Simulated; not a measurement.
# CaZrN2: one candidate of a structure search

Where does this trial cell of CaZrN2 go when cell and atoms are let free?

Method: DFT PBE, scalar-relativistic, plane waves, PAW.

1 further run of the same task is left out (it didn't finish).

## (1) Starting point

The structure is hexagonal, space group P6mm (No. 183). The conventional cell has a = 3.813 Å, b = 3.813 Å, c = 5.913 Å, α = 90.00°, β = 90.00°, γ = 120.00°. Around Ca (site symmetry 6mm) lie 1 Zr at 2.72 Å. Zr (site symmetry 6mm) has 6 N at 2.26 Å as nearest neighbours. N (site symmetry 3m) is surrounded by 3 N at 2.20 Å and 3 Zr at 2.26 Å.

As a file:

```
CELL_PARAMETERS angstrom
3.81288 0.00000 0.00000
-1.90644 3.30205 0.00000
0.00000 0.00000 5.91318
ATOMIC_POSITIONS crystal
Ca 0.00000 0.00000 0.02956
Zr 0.00000 0.00000 0.48974
N 0.33333 0.66667 0.57942
N 0.66667 0.33333 0.57942
```

The cell is invented: random cell by space group and Wyckoff sites (P6mm, No. 183). Its size is a rough estimate.

## (2) The guess as it stands, on a coarse mesh

File input.yaml:

```yaml
crystal:
  lattice:
    - [3.81288163, 0.0, 0.0]
    - [-1.90644081, 3.30205235, 0.0]
    - [0.0, 0.0, 5.91318478]
  atoms:
    - { symbol: Ca, position: [0.0, 0.0, 0.02955645] }
    - { symbol: Zr, position: [0.0, 0.0, 0.48974367] }
    - { symbol: "N", position: [0.33333333, 0.66666667, 0.57941587] }
    - { symbol: "N", position: [0.66666667, 0.33333333, 0.57941587] }
basis:
  ecutwfc: 420
kpoints:
  mp_grid: { grid: [6, 6, 4] }
hamiltonian:
  xc: pbe
scf:
  occupations: { method: gaussian, width: 0.1 }
  lower_state_search: "off"
output:
  forces: true
  stress: true
  eigenvalues: true
```

Command:

```
> dft run input.yaml --threads 1 --pin off --max-ram 2560MiB --backend cpu --events-out ev --progress --plain --runs-dir out
```

Log, cut to the lines that bear on the results:

```text
[...]
SCF converged after 9 iterations
Free energy (F): -6765.642256 eV
[...]
E sigma→0 (E₀):  -6765.634013 eV
Entropy (-TS):   -0.016486 eV (-4.122 meV/atom)
Fermi energy:    8.781299 eV
[...]
--- Forces (eV/Å), atoms counted from 1 ---
  atom   1  Ca     0.00000000     0.00000000    -3.38249184
  atom   2  Zr     0.00000000     0.00000000     2.68731919
  atom   3  N     -0.00000000     0.00000000     0.34759052
  atom   4  N      0.00000000    -0.00000000     0.34759052
[...]
--- Stress (GPa, compression-positive) ---
       -2.951217      -0.000000      -0.000000
       -0.000000      -2.951217       0.000000
        0.000000       0.000000      11.329527
  P = ⅓ Tr σ = 1.8090 GPa (18.090 kbar)
--- Band table (eV; the first three rows and the last of 21) ---
  k-point 0: bands = ["-39.4231", "-33.5389", "-17.9468", "-17.3530", "-17.3530", "-14.5209", "-14.4577", "-14.4577", "-6.4587", "-1.5847", "3.5887", "3.5887", "4.4199", "5.9865", "8.6026", "8.6026", "8.7470", "9.1574", "11.0523", "11.0523"]
[...]
```

Run time: 2.7 s. Hardware: 1 thread of Intel Xeon Platinum 8488C (Sapphire Rapids), shared host; peak memory 0.42 GiB.

Read-out: pressure 1.8 GPa, largest force 3.38 eV/Å, gap on this mesh none (metal). A cheap, loose relaxation comes first.

## (3) Rough relaxation on the coarse mesh

input.yaml: that of step 2 with these lines changed.

```diff
@@ -23 +23,6 @@
   eigenvalues: true
+relax:
+  adjacent_minimum: "off"
+  f_tol: 0.04
+  max_steps: 70
+  cell: { stress_tol: 0.4 }
```

Command:

```
> dft run input.yaml --threads 1 --pin off --max-ram 2560MiB --backend cpu --events-out ev --progress --plain --runs-dir out
```

Log:

```text
Warning: RAYON_NUM_THREADS=1 ignored (pool sized by the plan → 1); use --threads N
Engine: dft, x86_64-unknown-linux-gnu
Pseudopotentials: kind: paw
Pseudopotential: Ca, paw, valence charge 10, recommended cutoff 420 eV (normal), Ca.paw
Pseudopotential: Zr, paw, valence charge 12, recommended cutoff 420 eV (normal), Zr.paw
Pseudopotential: N, paw, valence charge 5, recommended cutoff 420 eV (normal), N.paw
Functional definition: PBE
  parameter kappa = 0.804
  parameter beta = 0.06672455060314922
  exchange = pbe_x(kappa = kappa, mu = beta*pi^2/3)
  correlation = pbe_c(beta = beta)
Crystal: 4 atoms, lattice volume = 74.449 Å³
Basis set: ecut = 420 eV, 1459 PW (Γ), exchange–correlation on 54×54×80 points (8 copies of the dense FFT grid, shifted against one another)
Bands: 20, of which v1, the nominal top of the filled ones, is band 16 counted from 1 (15 counted from 0)
Symmetry: 12 space group operations
Space group: P6mm (ITA 183), of the structure as read, at distance tolerance 4.2e-5 Å
k-points: 21 of 144 (time reversal used)
Non-local potential: Ca, projectors of the file, l = 0: 3, l = 1: 2, l = 2: 2
Non-local potential: Zr, projectors of the file, l = 0: 3, l = 1: 2, l = 2: 2, l = 3: 2
Non-local potential: N, projectors of the file, l = 0: 2, l = 1: 2, l = 2: 1
PAW form: soft (Blöchl's): semilocal exchange-correlation on the pseudo side does not see the compensation charge
PAW one-centre angular grid: Ca, 110 points (default); XC on 64 Gauss nodes
PAW one-centre angular grid: Zr, 590 points (default); XC on 64 Gauss nodes
PAW one-centre angular grid: N, 110 points (default); XC on 64 Gauss nodes
Initial density: superposition of atomic densities (neutral atoms: chi_scale 0, normalization atom), corrected by the library's trained network
Initial wavefunctions: pseudopotential atomic-orbital guess
Functional: x = pbe(κ = 0.804, μ = 0.2195149727645171), c = pbe(β = 0.06672455060314922)
SCF iter   1: F=—  HF=-6765.713279 eV  |F-HF|=—  |Δ(HF+E_count)|=         —  Δρ=1.77e-2  dr2=4.05e-1  ethr=1.77e-3  ⟨swp⟩=6.6  Hψ=2337  notcnv=0
preconditioner: auto → Kerker (q_TF=auto, 2.370 Å⁻¹)  [metal: Δε(μ)=0.076 eV  Ē_g=6.173 eV  σ=0.100 eV  W_gap=0.41  n_scr=22 (ndim 8)  ℏωp=17.2 eV  f_vac=0.000  D(μ)=1.96/eV (n_scr^D=22)]
SCF iter   2: F=—  HF=-6765.658601 eV  |F-HF|=—  |Δ(HF+E_count)|=   5.47e-2  Δρ=7.51e-3  dr2=9.47e-2  ethr=1.26e-3  ⟨swp⟩=1.6  Hψ=608  notcnv=0
SCF iter   3: F=—  HF=-6765.642954 eV  |F-HF|=—  |Δ(HF+E_count)|=   1.56e-2  Δρ=1.65e-3  dr2=6.38e-3  ethr=2.96e-4  ⟨swp⟩=2.0  Hψ=565  notcnv=0
SCF iter   4: F=—  HF=-6765.642314 eV  |F-HF|=—  |Δ(HF+E_count)|=   6.40e-4  Δρ=5.67e-4  dr2=4.93e-4  ethr=1.99e-5  ⟨swp⟩=1.9  Hψ=472  notcnv=0
SCF iter   5: F=—  HF=-6765.642315 eV  |F-HF|=—  |Δ(HF+E_count)|=   7.78e-7  Δρ=3.20e-4  dr2=1.69e-4  ethr=1.54e-6  ⟨swp⟩=2.1  Hψ=548  notcnv=0
SCF iter   6: F=—  HF=-6765.642309 eV  |F-HF|=—  |Δ(HF+E_count)|=   6.03e-6  Δρ=1.07e-4  dr2=2.23e-5  ethr=5.29e-7  ⟨swp⟩=2.0  Hψ=513  notcnv=0
SCF iter   7: F=—  HF=-6765.642256 eV  |F-HF|=—  |Δ(HF+E_count)|=   5.21e-5  Δρ=2.42e-5  dr2=1.43e-6  ethr=6.97e-8  ⟨swp⟩=2.0  Hψ=501  notcnv=0  defer=1
SCF iter   8: F=—  HF=-6765.642256 eV  |F-HF|=—  |Δ(HF+E_count)|=   1.40e-7  Δρ=8.73e-6  dr2=1.41e-7  ethr=4.46e-9  ⟨swp⟩=2.1  Hψ=595  notcnv=0  defer=1
SCF iter   9: F=-6765.642256 eV  HF=-6765.642256 eV  |F-HF|=3.17e-9  |Δ(HF+E_count)|=   6.88e-9  Δρ=2.30e-6  dr2=7.31e-9  ethr=3.13e-10  ⟨swp⟩=4.2  Hψ=1345  notcnv=0
the search or the solves at the SCF's close seem to have found levels that the self-consistency loop had missed (the run counts 1). By its estimate they hold under 1e-12 electrons; where the run keeps them, the occupations were computed again with them
SCF 1 converged in 9 iterations: F = -6765.642256 eV  dr2 = 7.31e-9
relax step   1: F+E_penalty+E_count = -6765.64225635 eV  Δ(F+E_penalty+E_count) = +0.000e0 eV  max|allowed force component| = 3.382e0 eV/Å  Δτ_max = 0.0000 Å  P = +1.809 GPa  Ω = 74.449 Å³  (9 SCF iters, dr2 threshold 1.00e-7 eV, accepted)
Crystal: 4 atoms, lattice volume = 75.063 Å³
Basis set: ecut = 420 eV, 1461 PW (Γ), exchange–correlation on 54×54×80 points (8 copies of the dense FFT grid, shifted against one another)
Initial density: handed on by an earlier stage of this run
Initial wavefunctions: those handed on with the density
iter 1 solved again at ethr=2.88e-3 eV; its pass at ethr=3.10e-3 eV (dr2=9.23e-1 eV) is discarded
SCF iter   1: F=—  HF=-6766.531407 eV  |F-HF|=—  |Δ(HF+E_count)|=         —  Δρ=1.98e-2  dr2=9.02e-1  ethr=2.88e-3  ⟨swp⟩=1.0  Hψ=2806  notcnv=0
preconditioner: auto → Kerker (q_TF=auto, 2.367 Å⁻¹)  [metal: Δε(μ)=0.067 eV  Ē_g=6.449 eV  σ=0.100 eV  W_gap=0.35  n_scr=22 (ndim 8)  ℏωp=17.1 eV  f_vac=0.000  D(μ)=3.07/eV (n_scr^D=22)]
SCF iter   2: F=—  HF=-6766.426252 eV  |F-HF|=—  |Δ(HF+E_count)|=   1.05e-1  Δρ=8.11e-3  dr2=2.30e-1  ethr=2.82e-3  ⟨swp⟩=1.3  Hψ=431  notcnv=0
SCF iter   3: F=—  HF=-6766.381752 eV  |F-HF|=—  |Δ(HF+E_count)|=   4.45e-2  Δρ=2.87e-3  dr2=3.79e-2  ethr=7.18e-4  ⟨swp⟩=2.1  Hψ=611  notcnv=0
SCF iter   4: F=—  HF=-6766.373361 eV  |F-HF|=—  |Δ(HF+E_count)|=   8.39e-3  Δρ=9.34e-4  dr2=1.78e-3  ethr=1.19e-4  ⟨swp⟩=2.0  Hψ=549  notcnv=0
SCF iter   5: F=—  HF=-6766.373043 eV  |F-HF|=—  |Δ(HF+E_count)|=   3.18e-4  Δρ=3.31e-4  dr2=1.58e-4  ethr=5.56e-6  ⟨swp⟩=2.0  Hψ=515  notcnv=0
SCF iter   6: F=—  HF=-6766.373094 eV  |F-HF|=—  |Δ(HF+E_count)|=   5.15e-5  Δρ=9.63e-5  dr2=8.00e-6  ethr=4.92e-7  ⟨swp⟩=2.0  Hψ=608  notcnv=0
SCF iter   7: F=—  HF=-6766.373096 eV  |F-HF|=—  |Δ(HF+E_count)|=   1.96e-6  Δρ=2.78e-5  dr2=7.62e-7  ethr=2.50e-8  ⟨swp⟩=2.0  Hψ=648  notcnv=0
SCF iter   8: F=-6766.373097 eV  HF=-6766.373097 eV  |F-HF|=1.65e-8  |Δ(HF+E_count)|=   3.66e-7  Δρ=6.59e-6  dr2=4.02e-8  ethr=1.25e-9  ⟨swp⟩=5.3  Hψ=1909  notcnv=0
the search or the solves at the SCF's close seem to have found levels that the self-consistency loop had missed (the run counts 1). By its estimate they hold under 1e-12 electrons; where the run keeps them, the occupations were computed again with them
SCF 2 converged in 8 iterations: F = -6766.373097 eV  dr2 = 4.02e-8
relax step   2: F+E_penalty+E_count = -6766.37309655 eV  Δ(F+E_penalty+E_count) = -7.308e-1 eV  max|allowed force component| = 1.610e0 eV/Å  Δτ_max = 0.1949 Å  P = +1.604 GPa  Ω = 75.063 Å³  energy of the carried Pulay correction = -8.698e-4 eV  (8 SCF iters, dr2 threshold 4.00e-7 eV, accepted)
Crystal: 4 atoms, lattice volume = 74.523 Å³
iter 1 solved again at ethr=7.38e-4 eV; its pass at ethr=3.10e-3 eV (dr2=2.36e-1 eV) is discarded
SCF iter   1: F=—  HF=-6766.909290 eV  |F-HF|=—  |Δ(HF+E_count)|=         —  Δρ=1.32e-2  dr2=2.44e-1  ethr=7.38e-4  ⟨swp⟩=1.0  Hψ=2773  notcnv=0
preconditioner: auto → Kerker (q_TF=auto, 2.370 Å⁻¹)  [metal: Δε(μ)=0.039 eV  Ē_g=6.582 eV  σ=0.100 eV  W_gap=0.22  n_scr=22 (ndim 8)  ℏωp=17.2 eV  f_vac=0.000  D(μ)=4.00/eV (n_scr^D=36)]
SCF iter   2: F=—  HF=-6766.880418 eV  |F-HF|=—  |Δ(HF+E_count)|=   2.89e-2  Δρ=6.83e-3  dr2=8.47e-2  ethr=7.38e-4  ⟨swp⟩=1.9  Hψ=480  notcnv=0
SCF iter   3: F=—  HF=-6766.864536 eV  |F-HF|=—  |Δ(HF+E_count)|=   1.59e-2  Δρ=1.17e-3  dr2=4.37e-3  ethr=2.65e-4  ⟨swp⟩=2.1  Hψ=594  notcnv=0
SCF iter   4: F=—  HF=-6766.863661 eV  |F-HF|=—  |Δ(HF+E_count)|=   8.75e-4  Δρ=3.62e-4  dr2=2.68e-4  ethr=1.37e-5  ⟨swp⟩=2.0  Hψ=516  notcnv=0
SCF iter   5: F=—  HF=-6766.863637 eV  |F-HF|=—  |Δ(HF+E_count)|=   2.44e-5  Δρ=1.18e-4  dr2=2.45e-5  ethr=8.38e-7  ⟨swp⟩=2.1  Hψ=528  notcnv=0
SCF iter   6: F=—  HF=-6766.863636 eV  |F-HF|=—  |Δ(HF+E_count)|=   4.45e-7  Δρ=3.80e-5  dr2=1.37e-6  ethr=7.66e-8  ⟨swp⟩=2.0  Hψ=509  notcnv=0
SCF iter   7: F=-6766.863636 eV  HF=-6766.863636 eV  |F-HF|=6.92e-8  |Δ(HF+E_count)|=   1.85e-7  Δρ=1.50e-5  dr2=2.30e-7  ethr=1.25e-9  ⟨swp⟩=6.0  Hψ=1961  notcnv=0
the search or the solves at the SCF's close seem to have found levels that the self-consistency loop had missed (the run counts 1). By its estimate they hold under 1e-12 electrons; where the run keeps them, the occupations were computed again with them
SCF 3 converged in 7 iterations: F = -6766.863636 eV  dr2 = 2.30e-7
relax step   3: F+E_penalty+E_count = -6766.86363633 eV  Δ(F+E_penalty+E_count) = -4.905e-1 eV  max|allowed force component| = 9.662e-1 eV/Å  Δτ_max = 0.1933 Å  P = +0.016 GPa  Ω = 74.523 Å³  energy of the carried Pulay correction = -1.059e-4 eV  (7 SCF iters, dr2 threshold 4.00e-7 eV, accepted)
[... from here on, the SCF cycles and remarks between the steps are left out ...]
relax step   4: F+E_penalty+E_count = -6767.35600119 eV  Δ(F+E_penalty+E_count) = -4.924e-1 eV  max|allowed force component| = 7.126e-1 eV/Å  Δτ_max = 0.1951 Å  P = -2.040 GPa  Ω = 72.612 Å³  energy of the carried Pulay correction = +2.647e-3 eV  (7 SCF iters, dr2 threshold 4.00e-7 eV, accepted)
relax step   5: F+E_penalty+E_count = -6767.35329139 eV  Δ(F+E_penalty+E_count) = +2.710e-3 eV  max|allowed force component| = 1.272e0 eV/Å  Δτ_max = 0.1924 Å  P = -1.578 GPa  Ω = 69.282 Å³  energy of the carried Pulay correction = +7.616e-3 eV  (7 SCF iters, dr2 threshold 4.00e-7 eV, rejected (line search))
relax step   6: F+E_penalty+E_count = -6767.50715261 eV  Δ(F+E_penalty+E_count) = -1.512e-1 eV  max|allowed force component| = 3.255e-1 eV/Å  Δτ_max = 0.0805 Å  P = -3.302 GPa  Ω = 71.228 Å³  energy of the carried Pulay correction = +4.685e-3 eV  (9 SCF iters, accepted)
relax step   7: F+E_penalty+E_count = -6767.53594311 eV  Δ(F+E_penalty+E_count) = -2.879e-2 eV  max|allowed force component| = 1.207e-1 eV/Å  Δτ_max = 0.0045 Å  P = -1.301 GPa  Ω = 69.728 Å³  energy of the carried Pulay correction = +6.937e-3 eV  (6 SCF iters, dr2 threshold 4.00e-7 eV, accepted)
relax step   8: F+E_penalty+E_count = -6767.54111558 eV  Δ(F+E_penalty+E_count) = -5.172e-3 eV  max|allowed force component| = 6.562e-2 eV/Å  Δτ_max = 0.0124 Å  P = +0.089 GPa  Ω = 68.348 Å³  energy of the carried Pulay correction = +9.052e-3 eV  (6 SCF iters, dr2 threshold 4.00e-7 eV, accepted)
relax step   9: F+E_penalty+E_count = -6767.54093209 eV  Δ(F+E_penalty+E_count) = +1.835e-4 eV  max|allowed force component| = 8.083e-2 eV/Å  Δτ_max = 0.0124 Å  P = +0.240 GPa  Ω = 68.734 Å³  energy of the carried Pulay correction = +8.457e-3 eV  (6 SCF iters, dr2 threshold 4.00e-7 eV, accepted)
relax step  10: F+E_penalty+E_count = -6767.54156261 eV  Δ(F+E_penalty+E_count) = -6.305e-4 eV  max|allowed force component| = 8.870e-4 eV/Å  Δτ_max = 0.0048 Å  P = +0.004 GPa  Ω = 68.691 Å³  energy of the carried Pulay correction = +8.523e-3 eV  (6 SCF iters, dr2 threshold 4.00e-7 eV, accepted)
Basis set: ecut = 420 eV, 1299 PW (Γ), exchange–correlation on 48×48×90 points (8 copies of the dense FFT grid, shifted against one another)
Initial wavefunctions: pseudopotential atomic-orbital guess (no wavefunctions were taken with the density)
iter 1 solved again at ethr=3.21e-6 eV; its pass at ethr=3.10e-3 eV (dr2=1.03e-3 eV) is discarded
SCF iter   1: F=—  HF=-6767.541124 eV  |F-HF|=—  |Δ(HF+E_count)|=         —  Δρ=3.06e-4  dr2=5.38e-6  ethr=3.21e-6  ⟨swp⟩=2.0  Hψ=3243  notcnv=0
eigensolver tolerance schedule: the retry pair's looser diagonalisation over-reported the residual by 190.29 of it (diagonalisation noise at 0.25 of the residual, at the tolerance the schedule requests for it); recorded, not acted on — ethr = c·dr2/N_el stays at c = 1.0e-1
preconditioner: auto → Kerker (q_TF=auto, 2.402 Å⁻¹)  [metal: Δε(μ)=0.112 eV  Ē_g=7.489 eV  σ=0.100 eV  W_gap=0.44  n_scr=22 (ndim 8)  ℏωp=17.9 eV  f_vac=0.000  D(μ)=2.06/eV (n_scr^D=22)]
SCF iter   2: F=—  HF=-6767.541157 eV  |F-HF|=—  |Δ(HF+E_count)|=   3.24e-5  Δρ=1.62e-4  dr2=1.54e-6  ethr=1.68e-8  ⟨swp⟩=2.0  Hψ=596  notcnv=0
SCF iter   3: F=—  HF=-6767.541169 eV  |F-HF|=—  |Δ(HF+E_count)|=   1.27e-5  Δρ=6.26e-6  dr2=8.81e-9  ethr=4.80e-9  ⟨swp⟩=2.0  Hψ=588  notcnv=0
iter 4 did not close the SCF: its close was put off for the readings that it lacked (scf_convergence_deferred on its scf_iter line)
SCF iter   4: F=-6767.541169 eV  HF=-6767.541169 eV  |F-HF|=6.08e-10  |Δ(HF+E_count)|=   1.96e-8  Δρ=1.77e-6  dr2=1.27e-9  ethr=2.75e-11  ⟨swp⟩=2.0  Hψ=621  notcnv=0
iter 5 did not close the SCF: its close was put off for the readings that it lacked (scf_convergence_deferred on its scf_iter line)
SCF iter   5: F=-6767.541169 eV  HF=-6767.541169 eV  |F-HF|=6.37e-12  |Δ(HF+E_count)|=  9.44e-10  Δρ=2.80e-7  dr2=6.22e-11  ethr=3.98e-12  ⟨swp⟩=2.0  Hψ=549  notcnv=0
SCF iter   6: F=-6767.541169 eV  HF=-6767.541169 eV  |F-HF|=0.00e0  |Δ(HF+E_count)|=  1.64e-11  Δρ=9.05e-8  dr2=1.16e-11  ethr=1.00e-12  ⟨swp⟩=2.2  Hψ=1288  notcnv=0
SCF 11 converged in 6 iterations: F = -6767.541169 eV  dr2 = 1.16e-11
relax step  11: F+E_penalty+E_count = -6767.54116926 eV  Δ(F+E_penalty+E_count) = +3.934e-4 eV  max|allowed force component| = 1.679e-3 eV/Å  Δτ_max = 0.0000 Å  P = -0.039 GPa  Ω = 68.691 Å³  stress off target by 2.12e-1 GPa  SCF on the basis re-selected at this cell (its energy is not comparable with the rows above)  (6 SCF iters)
basis re-selected at this cell: Δ(F+E_penalty+E_count) = +3.934e-4 eV, ΔP = -0.044 GPa vs the last step (what re-selecting the basis moved, of the pressure what is left beyond the Pulay correction that the steps carried, after the strain that the cell walked since its last selection, with what the two solves' SCF thresholds leave and, on support functions, any second-order correction that the steps lacked; it is no measure of the basis error at this ecutwfc). The dense FFT grid was sized anew with the basis: this SCF ran on 24×24×45 points, the steps before it on 27×27×40, so part of this shift can come from that change (see relax.cell in the input reference). This SCF's stress stands 2.12e-1 GPa from its target on what of the cell is left free (relax.cell.stress_tol is 4.00e-1 GPa) and its largest allowed force component is 1.68e-3 eV/Å (relax.f_tol is 4.00e-2 eV/Å): within both
SCF converged after 6 iterations
Free energy (F): -6767.541169 eV
Harris-Foulkes:  -6767.541169 eV  (|F-HF|=0.00e0)
Internal energy: -6767.530882 eV  (E = F + TS)
E sigma→0 (E₀):  -6767.536026 eV
Entropy (-TS):   -0.010287 eV (-2.572 meV/atom)
Fermi energy:    9.672495 eV
--- Per-component energies (eV) ---
  E_band       = -257.698680
  E_kinetic    = 865.740599
  E_local      = -2388.453889  (includes V_loc(G=0)·N_el)
  E_nonlocal   = 235.846102
  E_hartree    = 861.791529
  E_xc         = -418.510804
  E_vxc        = -514.175264  (∫ρ·V_xc dr)
  E_paw        = -4064.489511  (= ΣΔE_a)
  E_vpaw       = -180.239412  (= ΣTr[D̂ρ^β])
  E_aug_tail   = 0.000192  (compensation charges beyond the density's cutoff)
  E_ewald      = -1859.455100
  E_smearing   = -0.010287  (= −TS)
  E_closure    = -0.000000  (closes the sum)
  Σ components = -6767.541169   (vs F -6767.541169, Δ=0.00e0)
--- Forces (eV/Å), atoms counted from 1 ---
  atom   1  Ca    -0.00000000    -0.00000000    -0.00167907
  atom   2  Zr     0.00000000     0.00000000     0.00083834
  atom   3  N      0.00000000     0.00000000     0.00041984
  atom   4  N      0.00000000    -0.00000000     0.00041984
  max |Σ_I F_I| component: 1.05e-6 eV/Å
--- Stress (GPa, compression-positive) ---
       -0.165387       0.000000      -0.000000
        0.000000      -0.165387       0.000000
        0.000000       0.000000       0.212324
  P = ⅓ Tr σ = -0.0395 GPa (-0.395 kbar)
--- Band table (eV; the first three rows and the last of 21) ---
  k-point 0: bands = ["-39.3788", "-31.4590", "-17.7293", "-17.2400", "-17.2400", "-12.5534", "-12.3401", "-12.3401", "-6.7413", "-0.4019", "3.9122", "4.1031", "4.1031", "7.3815", "8.2117", "8.2117", "9.6363", "9.8731", "12.6044", "12.6044"]
  k-point 1: bands = ["-39.3787", "-31.4593", "-17.7216", "-17.2399", "-17.2399", "-12.5720", "-12.3404", "-12.3404", "-6.7328", "-0.4018", "3.8247", "4.1045", "4.1045", "7.6996", "8.2419", "8.2419", "9.6318", "10.1202", "12.4946", "12.4946"]
  k-point 2: bands = ["-39.3787", "-31.4596", "-17.7139", "-17.2399", "-17.2399", "-12.5905", "-12.3406", "-12.3406", "-6.7243", "-0.4016", "3.7452", "4.1058", "4.1058", "8.0486", "8.2729", "8.2729", "9.6273", "10.4446", "12.4020", "12.4020"]
  k-point 20: bands = ["-39.3452", "-31.4243", "-17.6072", "-17.5262", "-17.5262", "-12.5447", "-12.5447", "-12.5064", "-4.4387", "-4.4387", "3.5184", "6.2084", "6.2084", "8.1354", "8.1354", "10.6757", "10.6757", "10.9252", "12.3747", "12.7690"]
--- Relaxed structure (10 steps of the walk, 9 accepted, 1 SCFs on fresh bases) ---
  F+E_penalty+E_count = -6767.54116926 eV   max|allowed force component| = 1.679e-3 eV/Å   (the final SCF, on the basis selected at the relaxed cell)
  cell:  # Å, volume = 68.6907 Å³
    - [3.571312887913816, -2.7038584228981797e-9, -6.446556381507721e-34]
    - [-1.785656441615298, 3.092847687148062, 5.418034624177902e-34]
    - [-2.8429548227366002e-34, -7.906659017692403e-34, 6.218867666582656]
  atoms:
    - { symbol: Ca, position: [2.572255192185844e-34, 2.1594935230312077e-34, -0.07944094272887654] }
    - { symbol: Zr, position: [6.27029658027698e-35, -5.582223416993456e-35, 0.47387500511716074] }
    - { symbol: N, position: [0.33333333333333326, 0.6666666666666665, 0.6418488988058579] }
    - { symbol: N, position: [0.6666666666666667, 0.3333333333333333, 0.6418488988058579] }
```

It took 30 s on 1 thread of Intel Xeon Platinum 8488C (Sapphire Rapids), shared host; peak memory 0.44 GiB.

Step by step:

| step | energy from step 1 (eV/cell) | largest force component (eV/Å) | pressure (GPa) | volume (Å³) |
| --- | --- | --- | --- | --- |
| 1 | 0.0000 | 3.3825 | 1.81 | 74.45 |
| 2 | -0.7308 | 1.6099 | 1.60 | 75.06 |
| 3 | -1.2214 | 0.9662 | 0.02 | 74.52 |
| 4 | -1.7137 | 0.7126 | -2.04 | 72.61 |
| 5 | -1.7110 | 1.2715 | -1.58 | 69.28 |
| 6 | -1.8649 | 0.3255 | -3.30 | 71.23 |
| 7 | -1.8937 | 0.1207 | -1.30 | 69.73 |
| 8 | -1.8989 | 0.0656 | 0.09 | 68.35 |
| 9 | -1.8987 | 0.0808 | 0.24 | 68.73 |
| 10 | -1.8993 | 0.0009 | 0.00 | 68.69 |
| 11 | -1.8989 | 0.0017 | -0.04 | 68.69 |

Step 1 is the start. Step 11 repeats the geometry before it on a plane-wave basis chosen anew for that cell, so its energy need not be comparable with the rows above. Step 5 was tried and not accepted.

|  | before | after | change |
| --- | --- | --- | --- |
| a (Å) | 3.813 | 3.571 | -6.3 % |
| b (Å) | 3.813 | 3.571 | -6.3 % |
| c (Å) | 5.913 | 6.219 | +5.2 % |
| volume (Å³/atom) | 18.61 | 17.17 | -7.7 % |
| shortest distance (Å) | 2.201 | 2.062 | -6.3 % |
| space group (0.01 Å) | P6mm | P6mm | same |

Forces and stress were held to the start's 12 operations: a distortion of lower symmetry was not tested.

(Part 1 of 2 ends here.)
